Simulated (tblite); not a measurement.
# CH8O2Si2 (SMILES CO[SiH2]O[SiH3]) at GFN2-xTB

What is the energy difference between two shapes of CH8O2Si2 at GFN2-xTB? 

Program for the calculation: tblite 0.8.0.

22 further runs of the same task are left out: 22 set aside as unsound or not needed.

## Step 1: The molecule

CH8O2Si2 has 13 atoms, charge 0, and is taken as a singlet. As SMILES, `CO[SiH2]O[SiH3]`. Geometry: optimised at GFN2-xTB. This is one conformer, not always the lowest.

Bond lengths: C1–O2 1.397 Å, O2–Si3 1.617 Å, Si3–O4 1.623 Å, O4–Si5 1.617 Å, C1–H6 1.091 Å, C1–H7 1.093 Å, C1–H8 1.093 Å, Si3–H9 1.450 Å, Si3–H10 1.460 Å, Si5–H11 1.460 Å, Si5–H12 1.461 Å, Si5–H13 1.466 Å. Some angles: C1–O2–Si3 129.7°, O2–Si3–O4 112.5°, Si3–O4–Si5 158.6°, O2–C1–H6 108.0°, O2–C1–H7 110.6°, O2–C1–H8 111.0°, O2–Si3–H9 99.9°, O2–Si3–H10 113.6°, O4–Si3–H9 110.9°, O4–Si3–H10 102.2°.

## Step 2: The harmonic vibrations at GFN2-xTB

molecule.xyz reads:

```xyz
13

C     -1.235237    -0.600463     1.643772
O     -0.048384    -1.175275     1.183179
Si     1.250402    -0.472995     0.523350
O      0.870404     0.483120    -0.731259
Si     0.131801     0.968047    -2.085282
H     -1.954362    -1.403032     1.815340
H     -1.064559    -0.065113     2.581268
H     -1.642309     0.098605     0.908978
H      1.968713    -1.650127     0.076082
H      1.933038     0.453783     1.420771
H      0.711368     2.279718    -2.361919
H      0.407148    -0.007580    -3.137708
H     -1.307525     1.056414    -1.821872
```

xtb_job.py reads:

```python
import json
import numpy as np
from tblite.interface import Calculator
from tblite.interface import symbols_to_numbers
from ase.data import atomic_masses

symbols = list(map(str, np.loadtxt("molecule.xyz", skiprows=2, usecols=0, dtype=str, ndmin=1)))
numbers = np.array(symbols_to_numbers(symbols))
positions = np.loadtxt("molecule.xyz", skiprows=2, usecols=(1, 2, 3), ndmin=2) / 0.52917721

calculator = Calculator("GFN2-xTB", numbers, positions, charge=0, uhf=0)
calculator.set("verbosity", 0)
calculator.set("accuracy", 0.01)
result = calculator.singlepoint()
h = 0.005  # bohr
n = positions.size
H, D = np.zeros((n, n)), np.zeros((n, 3))
for a in range(n):
    g, d = [], []
    for sign in (1, -1):
        x = positions.ravel().copy()
        x[a] += sign * h
        calculator.update(x.reshape(-1, 3))
        y = calculator.singlepoint()
        g.append(y.get('gradient').ravel())
        d.append(y.get('dipole'))
    H[a], D[a] = (g[0] - g[1]) / (2 * h), (d[0] - d[1]) / (2 * h)
mass = np.repeat(atomic_masses[numbers], 3)
H = (H + H.T) / 2 / np.sqrt(np.outer(mass, mass))
# project out translations and rotations
com = positions - atomic_masses[numbers] @ positions / atomic_masses[numbers].sum()
T = [np.tile(v, len(numbers)) for v in np.eye(3)] + [np.cross(com, v).ravel() for v in np.eye(3)]
U, sv, _ = np.linalg.svd((np.array(T) * np.sqrt(mass)).T)
Q = U[:, (sv > 1e-3 * sv.max()).sum():]
w, V = np.linalg.eigh(Q.T @ H @ Q)
freq = np.sign(w) * np.sqrt(np.abs(w)) * 5140.487
inten = (((Q @ V).T / np.sqrt(mass)) @ D) ** 2
inten = inten.sum(axis=1) * 974.88
print(f"E = {result.get('energy'):.8f} Eh, max gradient {np.abs(result.get('gradient')).max():.2e} Eh/bohr")
print("mode   frequency/cm^-1   IR/(km/mol)")
for i, (v, s) in enumerate(zip(freq, inten), 1):
    print(f"{i:4d} {v:14.2f} {s:14.3f}")
zpe = freq[freq > 0].sum() / 2 / 219474.63
print(f"imaginary modes: {(freq < -10).sum()}, zero-point energy {zpe:.6f} Eh = {zpe * 627.5095:.4f} kcal/mol")
out = {k: np.asarray(result.get(k)).tolist() for k in ("energy", "gradient", "charges", "dipole", "orbital-energies", "orbital-occupations")}
out.update(symbols=symbols, positions=(positions * 0.529177210903).tolist(), frequencies=freq.tolist(), intensities=inten.tolist(), zpe=zpe)
json.dump(out, open("results.json", "w"))
```

Command:

```bash
python xtb_job.py
```

Output:

```text
E = -17.97120188 Eh, max gradient 1.47e-05 Eh/bohr
mode   frequency/cm^-1   IR/(km/mol)
   1         -39.38          0.096
   2          51.68          0.316
   3          65.78          2.225
   4          96.81          5.836
   5         104.33          1.130
   6         192.08         12.022
   7         315.64         30.273
   8         551.54         10.344
   9         572.42         82.043
  10         601.64        103.082
  11         616.30         41.064
  12         622.93         54.721
  13         738.45         60.960
  14         765.28        127.501
  15         775.15        417.141
  16         785.48        166.931
  17         799.63        624.623
  18         838.27        156.451
  19        1099.53        597.486
  20        1130.44          0.871
  21        1137.54         58.697
  22        1163.95        156.764
  23        1413.63          0.762
  24        1481.63          3.045
  25        1485.87          1.564
  26        2222.60        361.374
  27        2264.78        241.506
  28        2278.55        278.868
  29        2283.02        271.098
  30        2373.02        249.928
  31        2945.68         40.711
  32        2957.18         37.055
  33        2983.61         27.298
imaginary modes: 1, zero-point energy 0.085920 Eh = 53.9155 kcal/mol
```

It took 2.1 s on 1 thread of Intel Xeon at 2.50GHz (Skylake/Cascade Lake), shared host.

## Step 3: The distorted shape: energy and gradient at GFN2-xTB

run.py reads:

```python
import json
import numpy as np
from tblite.interface import Calculator

symbols = ["C", "O", "Si", "O", "Si", "H", "H", "H", "H", "H", "H", "H", "H"]
numbers = np.array([6, 8, 14, 8, 14, 1, 1, 1, 1, 1, 1, 1, 1])
positions = np.array([  # bohr
    [-2.152188, -1.258811, 3.609347],
    [-0.196700, -2.419481, 2.220020],
    [2.375407, -0.968171, 1.328447],
    [1.807922, 1.229392, -0.760078],
    [0.379079, 1.884813, -3.950472],
    [-3.330810, -2.737522, 4.431378],
    [-1.406691, -0.083401, 5.143993],
    [-3.331377, -0.077921, 2.386883],
    [4.002839, -2.952572, 0.222391],
    [3.560076, 0.327803, 3.514860],
    [1.376854, 4.334843, -4.875115],
    [1.048231, -0.151556, -5.766310],
    [-2.416771, 2.037314, -3.732776],
])

xtb = Calculator("GFN2-xTB", numbers, positions, charge=0, uhf=0)
xtb.set("accuracy", 0.1)
xtb.add("spin-polarization", 1.0)
sp = xtb.singlepoint()

print(f"E(total): {sp.get('energy') * 2625.4996:.8f} kJ/mol")
eps = np.atleast_2d(sp.get("orbital-energies")) * 27.211386
occ = np.atleast_2d(sp.get("orbital-occupations"))
filled = occ.sum(axis=0) if eps.shape[0] == 1 else occ[0]
homo = np.nonzero(filled > 0.5)[0].max()
print("  MO   occupation   energy/eV")
for i in range(max(0, homo - 4), min(eps.shape[1], homo + 5)):
    print(f"{i + 1:4d} {filled[i]:10.4f} {eps[0, i]:12.4f}")
mu = sp.get("dipole") * 2.541746
print(f"|mu|: {np.linalg.norm(mu):.4f} D, components " + " ".join(f"{c:.4f}" for c in mu))
q = sp.get("charges")
g = sp.get("gradient")
print("atom     charge      dE/dx        dE/dy        dE/dz   (Eh/bohr)")
for i, s in enumerate(symbols):
    print(f"{s:<2}{i + 1:<3} {q[i]:9.4f} {g[i, 0]:12.7f} {g[i, 1]:12.7f} {g[i, 2]:12.7f}")
print(f"gradient norm {np.linalg.norm(g):.6f} Eh/bohr")
out = {k: np.asarray(sp.get(k)).tolist() for k in ("energy", "gradient", "charges", "dipole", "orbital-energies", "orbital-occupations")}
out.update(symbols=symbols, positions=(positions * 0.529177210903).tolist())
json.dump(out, open("results.json", "w"))
```

Command:

```bash
python run.py
```

Output:

```text
------------------------------------------------------------
  cycle        total energy    energy error   density error
------------------------------------------------------------
      1     -17.57202979747  -1.7694234E+01   2.5240015E-01
      2     -17.93338899323  -3.6135920E-01   9.1619290E-02
      3     -17.94171939167  -8.3303984E-03   3.7183718E-02
      4     -17.94240969602  -6.9030435E-04   1.6676015E-02
      5     -17.94346369732  -1.0540013E-03   7.8771960E-03
      6     -17.94351196048  -4.8263155E-05   3.6898546E-03
      7     -17.94352842795  -1.6467475E-05   1.6067077E-03
      8     -17.94353119889  -2.7709320E-06   7.9209327E-04
      9     -17.94353291606  -1.7171787E-06   4.0413763E-04
     10     -17.94353458381  -1.6677484E-06   1.4369833E-04
     11     -17.94353464514  -6.1330745E-08   4.6331710E-05
     12     -17.94353464391   1.2313741E-09   4.8125644E-05
     13     -17.94353466974  -2.5822835E-08   3.1911275E-06
     14     -17.94353466975  -1.3809398E-11   1.5372789E-06
------------------------------------------------------------

 total:                                   0.032 sec
E(total): -47110.74309801 kJ/mol
  MO   occupation   energy/eV
  12     1.0000     -11.8735
  13     1.0000     -11.8245
  14     1.0000     -11.4301
  15     1.0000     -11.3004
  16     1.0000     -10.9043
  17     0.0000      -5.9723
  18     0.0000      -5.1414
  19     0.0000      -5.0341
  20     0.0000      -3.8928
|mu|: 1.8865 D, components -1.3093 1.0198 -0.8970
atom     charge      dE/dx        dE/dy        dE/dz   (Eh/bohr)
C 1      0.0475   -0.0027120    0.0031049    0.0014516
O 2     -0.3827    0.0018868   -0.0057313   -0.0051048
Si3      0.5777   -0.0046292   -0.0057919    0.0092719
O 4     -0.4823    0.0225674   -0.0056748    0.0496865
Si5      0.5369   -0.0174681    0.0103389   -0.0387790
H 6      0.0450   -0.0006883    0.0012806    0.0007981
H 7      0.0275   -0.0000017    0.0013695    0.0026171
H 8      0.0316   -0.0021418    0.0002875    0.0004769
H 9     -0.1038    0.0087948   -0.0039682   -0.0041696
H 10    -0.0944    0.0039847    0.0006912    0.0071784
H 11    -0.0644   -0.0003578    0.0073124   -0.0089612
H 12    -0.0696   -0.0001167   -0.0046725   -0.0098828
H 13    -0.0691   -0.0091180    0.0014537   -0.0045831
gradient norm 0.075518 Eh/bohr
```

Wall time 0.43 s (1 thread of Intel Xeon at 2.50GHz (Skylake/Cascade Lake), shared host).

## Step 4: Outcome

Level: GFN2-xTB.

| quantity | value |
| --- | --- |
| first shape: total energy | -17.97120 Eh |
| first shape: dipole moment | 1.14 D |
| first shape: HOMO energy | -11.07 eV |
| first shape: LUMO energy | -5.09 eV |
| first shape: HOMO–LUMO gap | 5.98 eV |
| first shape: largest force on an atom | 0.001 eV/Å |
| first shape: lowest harmonic wavenumber | 39i cm⁻¹ (imaginary) |
| first shape: highest harmonic wavenumber | 2984 cm⁻¹ |
| distorted shape: total energy | -17.94353 Eh |
| distorted shape: dipole moment | 1.89 D |
| distorted shape: HOMO energy | -10.90 eV |
| distorted shape: LUMO energy | -5.97 eV |
| distorted shape: HOMO–LUMO gap | 4.93 eV |
| distorted shape: largest force on an atom | 2.821 eV/Å |
| energy change with the atoms displaced | 0.753 eV |

With the atoms displaced the energy rises by 0.75 eV (72.6 kJ/mol). 1 mode is imaginary (lowest 39i cm⁻¹); so small a value may be numerical noise or a very soft motion. Mulliken charges (first shape) run from -0.45 on O4 to +0.57 on Si3.
